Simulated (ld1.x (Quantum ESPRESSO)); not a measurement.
# Pseudopotential generation for Tc: TM, LDA (PW92), part 2 of 2

Aim: build the potential from the settings below, then test how well it stands in for the atom: other configurations, scattering, ghost states and the plane-wave cutoff that it needs.

ld1.x (Quantum ESPRESSO) 7.5; LDA (PW92), scalar-relativistic. The steps go on from the part before.

### Step 3. Configuration tests

File Tc.test.in:

```
 &input
   title='Tc', zed=43., rel=1, dft='PW', iswitch=2,
   config='[Kr] 4d5 5s2 5p0'
 /
 &test
   file_pseudo='Tc.UPF', nconf=10,
   configts(1)='4s2 4p6 4d5 5s2 5p0',
   configts(2)='4s2 4p6 4d5 5s1 5p0',
   configts(3)='4s2 4p6 4d5 5s0 5p0',
   configts(4)='4s2 4p6 4d4 5s0 5p0',
   configts(5)='4s2 4p6 4d6 5s0 5p0',
   configts(6)='4s2 4p6 4d5 5s1 5p1',
   configts(7)='4s2 4p6 4d5.5 5s1.5 5p0',
   configts(8)='4s2 4p6 4d4 5s2 5p0',
   configts(9)='4s2 4p6 4d5 5s2 5p0', lsdts(9)=1,
   configts(10)='4s2 4p6 4d5 5s1 5p0', lsdts(10)=1
 /
```

Launch:

```console
$ ld1.x < Tc.test.in > Tc.test.out
```

Tc.test.out, the pseudopotential blocks:

```text
     ---------------------- Testing the pseudopotential ----------------------

     Tc
     scalar relativistic calculation

     atomic number is 43.00   valence charge is 15.00
     dft =PW   lsd =0 sic =0 latt =0  beta=0.20 tr2=1.0E-14
     mesh =1231 r(mesh) = 100.86670 xmin = -7.00 dx = 0.01250

     n l     nl             e AE (Ry)        e PS (Ry)    De AE-PS (Ry)
     1 0     4S   1( 2.00)       -5.39415       -5.39424        0.00009
     2 1     4P   1( 6.00)       -3.33689       -3.33692        0.00002
     3 2     4D   1( 5.00)       -0.50065       -0.50065        0.00000
     2 0     5S   1( 2.00)       -0.38654       -0.39164        0.00510  !
     3 1     5P   1( 0.00)       -0.11179       -0.11419        0.00240

     eps = 2.6E-15  iter = 17

     Etot =   -8562.516803 Ry,   -4281.258401 Ha, -116498.975978 eV
     Etotps =  -160.567723 Ry,     -80.283862 Ha,   -2184.635169 eV

     Ekin =      52.658120 Ry,      26.329060 Ha,     716.450226 eV
     Encl =    -327.857007 Ry,    -163.928503 Ha,   -4460.721822 eV
     Ehrt =     131.712161 Ry,      65.856081 Ha,    1792.035246 eV
     Ecxc =     -16.820717 Ry,      -8.410359 Ha,    -228.857518 eV
     Epseu=      -0.260281 Ry,      -0.130140 Ha,      -3.541301 eV

     ---------------------- End of pseudopotential test ----------------------

     ---------------------- Testing the pseudopotential ----------------------

     Tc
     [...]
     n l     nl             e AE (Ry)        e PS (Ry)    De AE-PS (Ry)
     1 0     4S   1( 2.00)       -5.95547       -5.95974        0.00426
     2 1     4P   1( 6.00)       -3.89878       -3.90269        0.00391
     3 2     4D   1( 5.00)       -1.05151       -1.05464        0.00313
     2 0     5S   1( 1.00)       -0.86132       -0.86937        0.00804  !
     3 1     5P   1( 0.00)       -0.52037       -0.52595        0.00558  !

     eps = 5.7E-15  iter = 15

     Etot =   -8561.897650 Ry,   -4280.948825 Ha, -116490.551970 eV
     Etotps =  -159.941930 Ry,     -79.970965 Ha,   -2176.120823 eV
     dEtot_ae =       0.619153 Ry
     dEtot_ps =       0.625793 Ry,   Delta E=      -0.006640 Ry

     [...]
     ---------------------- End of pseudopotential test ----------------------

     ---------------------- Testing the pseudopotential ----------------------

     Tc
     [...]
     n l     nl             e AE (Ry)        e PS (Ry)    De AE-PS (Ry)
     1 0     4S   1( 2.00)       -6.59475       -6.60432        0.00957  !
     2 1     4P   1( 6.00)       -4.53758       -4.54638        0.00881  !
     3 2     4D   1( 5.00)       -1.67115       -1.67806        0.00691  !
     2 0     5S   1( 0.00)       -1.37600       -1.38772        0.01172  !
     3 1     5P   1( 0.00)       -0.97279       -0.98266        0.00987  !

     eps = 1.9E-15  iter = 18

     Etot =   -8560.780845 Ry,   -4280.390422 Ha, -116475.357067 eV
     Etotps =  -158.815182 Ry,     -79.407591 Ha,   -2160.790635 eV
     dEtot_ae =       1.735958 Ry
     dEtot_ps =       1.752541 Ry,   Delta E=      -0.016583 Ry

     [...]
     ---------------------- End of pseudopotential test ----------------------

     ---------------------- Testing the pseudopotential ----------------------

     Tc
     [...]
     n l     nl             e AE (Ry)        e PS (Ry)    De AE-PS (Ry)
     1 0     4S   1( 2.00)       -7.62481       -7.63262        0.00781  !
     2 1     4P   1( 6.00)       -5.54884       -5.55685        0.00801  !
     3 2     4D   1( 4.00)       -2.59934       -2.60498        0.00563  !
     2 0     5S   1( 0.00)       -2.05912       -2.07529        0.01618  !
     3 1     5P   1( 0.00)       -1.57769       -1.59396        0.01627  !

     eps = 2.1E-15  iter = 11

     Etot =   -8558.654574 Ry,   -4279.327287 Ha, -116446.427675 eV
     Etotps =  -156.682218 Ry,     -78.341109 Ha,   -2131.770170 eV
     dEtot_ae =       3.862229 Ry
     dEtot_ps =       3.885506 Ry,   Delta E=      -0.023277 Ry

     [...]
     ---------------------- End of pseudopotential test ----------------------

     ---------------------- Testing the pseudopotential ----------------------

     Tc
     [...]
     n l     nl             e AE (Ry)        e PS (Ry)    De AE-PS (Ry)
     1 0     4S   1( 2.00)       -5.70130       -5.70956        0.00826  !
     2 1     4P   1( 6.00)       -3.65641       -3.66352        0.00711  !
     3 2     4D   1( 6.00)       -0.86289       -0.86831        0.00542  !
     2 0     5S   1( 0.00)       -0.77192       -0.77968        0.00776  !
     3 1     5P   1( 0.00)       -0.45427       -0.45944        0.00517  !

     eps = 6.7E-15  iter = 20

     Etot =   -8562.036534 Ry,   -4281.018267 Ha, -116492.441587 eV
     Etotps =  -160.077214 Ry,     -80.038607 Ha,   -2177.961451 eV
     dEtot_ae =       0.480269 Ry
     dEtot_ps =       0.490509 Ry,   Delta E=      -0.010240 Ry

     [...]
     ---------------------- End of pseudopotential test ----------------------

     ---------------------- Testing the pseudopotential ----------------------

     Tc
     [...]
     n l     nl             e AE (Ry)        e PS (Ry)    De AE-PS (Ry)
     1 0     4S   1( 2.00)       -5.50128       -5.50122       -0.00007
     2 1     4P   1( 6.00)       -3.44404       -3.44382       -0.00022
     3 2     4D   1( 5.00)       -0.60085       -0.60047       -0.00038
     2 0     5S   1( 1.00)       -0.45491       -0.45987        0.00496
     3 1     5P   1( 1.00)       -0.16484       -0.16724        0.00241

     eps = 3.6E-15  iter = 21

     Etot =   -8562.234792 Ry,   -4281.117396 Ha, -116495.139030 eV
     Etotps =  -160.283046 Ry,     -80.141523 Ha,   -2180.761934 eV
     dEtot_ae =       0.282010 Ry
     dEtot_ps =       0.284678 Ry,   Delta E=      -0.002667 Ry

     [...]
     ---------------------- End of pseudopotential test ----------------------

     ---------------------- Testing the pseudopotential ----------------------

     Tc
     [...]
     n l     nl             e AE (Ry)        e PS (Ry)    De AE-PS (Ry)
     1 0     4S   1( 2.00)       -5.27976       -5.28206        0.00229
     2 1     4P   1( 6.00)       -3.22796       -3.22979        0.00183
     3 2     4D   1( 5.50)       -0.41816       -0.41949        0.00133
     2 0     5S   1( 1.50)       -0.35514       -0.36015        0.00500  !
     3 1     5P   1( 0.00)       -0.09590       -0.09813        0.00223

     eps = 2.4E-15  iter = 19

     Etot =   -8562.560926 Ry,   -4281.280463 Ha, -116499.576301 eV
     Etotps =  -160.609607 Ry,     -80.304804 Ha,   -2185.205029 eV
     dEtot_ae =      -0.044123 Ry
     dEtot_ps =      -0.041884 Ry,   Delta E=      -0.002239 Ry

     [...]
     ---------------------- End of pseudopotential test ----------------------

     ---------------------- Testing the pseudopotential ----------------------

     Tc
     [...]
     n l     nl             e AE (Ry)        e PS (Ry)    De AE-PS (Ry)
     1 0     4S   1( 2.00)       -6.23439       -6.23160       -0.00279
     2 1     4P   1( 6.00)       -4.16349       -4.16155       -0.00194
     3 2     4D   1( 4.00)       -1.25881       -1.25723       -0.00159
     2 0     5S   1( 2.00)       -0.94974       -0.95783        0.00810  !
     3 1     5P   1( 0.00)       -0.58105       -0.58719        0.00614  !

     eps = 1.3E-16  iter = 14

     Etot =   -8561.649385 Ry,   -4280.824693 Ha, -116487.174160 eV
     Etotps =  -159.700863 Ry,     -79.850432 Ha,   -2172.840939 eV
     dEtot_ae =       0.867418 Ry
     dEtot_ps =       0.866860 Ry,   Delta E=       0.000558 Ry

     [...]
     ---------------------- End of pseudopotential test ----------------------

     ---------------------- Testing the pseudopotential ----------------------

     Tc
     [...]
     n l     nl             e AE (Ry)        e PS (Ry)    De AE-PS (Ry)
     1 0     4S   1( 1.00)       -5.46326       -5.46989        0.00663  !
     2 1     4P   1( 3.00)       -3.41271       -3.41714        0.00443
     3 2     4D   1( 5.00)       -0.57799       -0.58150        0.00351
     2 0     5S   1( 1.00)       -0.42232       -0.42769        0.00537  !
     3 1     5P   1( 0.00)       -0.12842       -0.13109        0.00267
     1 0     4S   2( 1.00)       -5.24759       -5.22707       -0.02052  !
     2 1     4P   2( 3.00)       -3.18427       -3.16695       -0.01732  !
     3 2     4D   2( 0.00)       -0.36101       -0.34948       -0.01153  !
     2 0     5S   2( 1.00)       -0.33270       -0.33560        0.00290
     3 1     5P   2( 0.00)       -0.09212       -0.09354        0.00142

     eps = 4.1E-15  iter = 16

     Etot =   -8562.786157 Ry,   -4281.393078 Ha, -116502.640727 eV
     Etotps =  -160.856377 Ry,     -80.428189 Ha,   -2188.562503 eV
     dEtot_ae =      -0.269354 Ry
     dEtot_ps =      -0.288654 Ry,   Delta E=       0.019300 Ry

     [...]
     ---------------------- End of pseudopotential test ----------------------

     ---------------------- Testing the pseudopotential ----------------------

     Tc
     [...]
     n l     nl             e AE (Ry)        e PS (Ry)    De AE-PS (Ry)
     1 0     4S   1( 1.00)       -6.02287       -6.03370        0.01083  !
     2 1     4P   1( 3.00)       -3.97295       -3.98118        0.00823  !
     3 2     4D   1( 5.00)       -1.13170       -1.13802        0.00633  !
     2 0     5S   1( 1.00)       -0.91369       -0.92165        0.00796  !
     3 1     5P   1( 0.00)       -0.55522       -0.56080        0.00557  !
     1 0     4S   2( 1.00)       -5.79720       -5.77809       -0.01911  !
     2 1     4P   2( 3.00)       -3.73196       -3.71614       -0.01581  !
     3 2     4D   2( 0.00)       -0.87751       -0.86688       -0.01063  !
     2 0     5S   2( 0.00)       -0.73436       -0.73949        0.00513  !
     3 1     5P   2( 0.00)       -0.42989       -0.43349        0.00359

     eps = 2.1E-15  iter = 14

     Etot =   -8562.249144 Ry,   -4281.124572 Ha, -116495.334293 eV
     Etotps =  -160.315434 Ry,     -80.157717 Ha,   -2181.202596 eV
     dEtot_ae =       0.267659 Ry
     dEtot_ps =       0.252289 Ry,   Delta E=       0.015369 Ry

     [...]
     ---------------------- End of pseudopotential test ----------------------
```

Excitation and ionisation energies from 4s2 4p6 4d5 5s2 5p0, with the error of the potential. Spin-polarised rows fill open shells by Hund's rule and count from the unpolarised reference.

| valence configuration | charge | ΔE all-electron (eV) | error AE − PS (meV) |
| --- | --- | --- | --- |
| 4s2 4p6 4d5 5s1 5p0 | +1 | 8.424 | -90 |
| 4s2 4p6 4d5 5s0 5p0 | +2 | 23.619 | -226 |
| 4s2 4p6 4d4 5s0 5p0 | +3 | 52.548 | -317 |
| 4s2 4p6 4d6 5s0 5p0 | +1 | 6.534 | -139 |
| 4s2 4p6 4d5 5s1 5p1 | 0 | 3.837 | -36 |
| 4s2 4p6 4d5.5 5s1.5 5p0 | 0 | -0.600 | -30 |
| 4s2 4p6 4d4 5s2 5p0 | +1 | 11.802 | +7.6 |
| 4s2 4p6 4d5 5s2 5p0 (spin-polarised) | 0 | -3.665 | +263 |
| 4s2 4p6 4d5 5s1 5p0 (spin-polarised) | +1 | 3.642 | +209 |

### Step 4. Scattering by logarithmic derivatives

Taken from the files of the generation run. The phase is arctan(r·u′/u) with u = r·R, unwrapped, with energies in Ry. A pole is an energy at which the radial function vanishes at the test radius. The pseudo phase is shifted by a multiple of π to meet the all-electron one at the reference energy. Levels narrower than the energy grid can be missing from the poles. The last column is the largest difference on the grid between −1 and +1 Ry.

| channel | radius (bohr) | reference (Ry) | poles AE | poles PS | window around the reference with phases within 0.05 rad (Ry) | largest difference near zero (rad) |
| --- | --- | --- | --- | --- | --- | --- |
| s | 2.51 | -5.39 | -5.36, 2.82 | -5.36, 2.75 | the whole range | 0.042 |
| p | 2.51 | -3.34 | -3.24, 4.15 | -3.24, 3.92 | below 0.4 | 0.085 |
| d | 2.51 | -0.50 | -0.01 | -0.01 | below 2.4 | 0.002 |

Phases (rad) along the scan:

```tsv
E (Ry)	p AE	p PS	d AE	d PS
-7.00	1.408	1.408	1.418	1.418
-6.48	1.400	1.400	1.412	1.412
-5.96	1.390	1.390	1.405	1.405
-5.44	1.378	1.377	1.397	1.397
-4.92	1.361	1.361	1.387	1.387
-4.40	1.335	1.335	1.375	1.375
-3.88	1.273	1.273	1.361	1.361
-3.36	-1.195	-1.195	1.343	1.343
-2.84	-1.739	-1.739	1.318	1.318
-2.32	-1.799	-1.799	1.282	1.282
-1.80	-1.846	-1.847	1.220	1.220
-1.28	-1.903	-1.905	1.073	1.073
-0.76	-1.987	-1.991	0.194	0.194
-0.24	-2.136	-2.146	-1.430	-1.429
0.28	-2.465	-2.498	-1.666	-1.665
0.80	-3.252	-3.337	-1.779	-1.776
1.32	-4.038	-4.092	-1.887	-1.882
1.84	-4.366	-4.395	-2.052	-2.038
2.36	-4.514	-4.535	-2.411	-2.362
2.88	-4.599	-4.615	-3.310	-3.179
3.40	-4.655	-4.670	-4.090	-4.014
3.92	-4.696	-4.712	-4.382	-4.343
4.44	-4.731	-4.748	-4.515	-4.489
4.96	-4.762	-4.783	-4.591	-4.571
```

### Step 5. Cutoff and ghost test in a Bessel basis

A separate test, outside the generator: the pseudo-atom's Hamiltonian at the reference potential is diagonalised in spherical Bessel functions j_l(qr) that vanish at 20 bohr, with q² up to the cutoff.

All-electron valence levels (Ry): 4s -5.3941, 5s -0.3865, 4d -0.5007, 4p -3.3369, 5p -0.1118. The lowest levels of each channel (Ry) by cutoff; the last column sums, over occupied levels, occupation times the distance from the level at 400 Ry. A positive value at high cutoff is not a bound level.

```tsv
cutoff (Ry)	s #1	s #2	d #1	p #1	p #2	f #1	Σ f·Δε (mRy)
8	-4.0780	-0.2499	-0.0393	-2.4825	-0.0613	0.1100	10348.9
21	-4.8871	-0.3212	-0.4326	-3.3084	-0.1119	0.1100	1666.0
45	-5.3530	-0.3846	-0.5006	-3.3309	-0.1138	0.1100	133.0
80	-5.3738	-0.3879	-0.5006	-3.3363	-0.1142	0.1100	51.9
110	-5.3917	-0.3911	-0.5006	-3.3368	-0.1142	0.1100	6.4
140	-5.3928	-0.3914	-0.5006	-3.3369	-0.1142	0.1100	3.4
200	-5.3941	-0.3916	-0.5006	-3.3369	-0.1142	0.1100	0.4
260	-5.3942	-0.3916	-0.5006	-3.3369	-0.1142	0.1100	0.1
400	-5.3942	-0.3916	-0.5006	-3.3369	-0.1142	0.1100	0.0
```

The sum stays within 10 mRy from 110 Ry and within 1 mRy from 200 Ry. The sum leaves out empty levels, which can need more. Ghost test: no level below the all-electron spectrum of its channel (s, d, p, f tested).

### Step 6. What came out

This closing draws on all 2 parts.

```
                                                quantity                              value
               cutoffs for 10 and 1 mRy, occupied levels                  110 Ry and 200 Ry
                                            bound ghosts                         none found
                       largest miss of a reference level                        69 meV (5s)
         largest test error (AE − PS), unpolarised tests  -317 meV, for 4s2 4p6 4d4 5s0 5p0
largest phase difference near zero energy, channels read                          0.085 rad
```

**Reading.** Already in the reference configuration the 5s level is off by 69 meV; it has no partial wave or projector of its own. By total energies transferability is poor: the largest error is 317 meV on 52.5 eV, for 4s2 4p6 4d4 5s0 5p0. It counts as hard, with 110 Ry needed at the looser tolerance. The slowest occupied level is 4s: taken alone it needs 180 Ry to come within 1 mRy, against 110 Ry for 5s. It is free of bound ghosts as far as tested. Of the channels read, p scatters worst near zero energy, by up to 0.09 rad. All of this concerns the isolated atom, not yet a solid.

Timing: the run behind this took 2.1 s of wall time on one thread of Arm Neoverse V1. The machine was shared with other jobs.
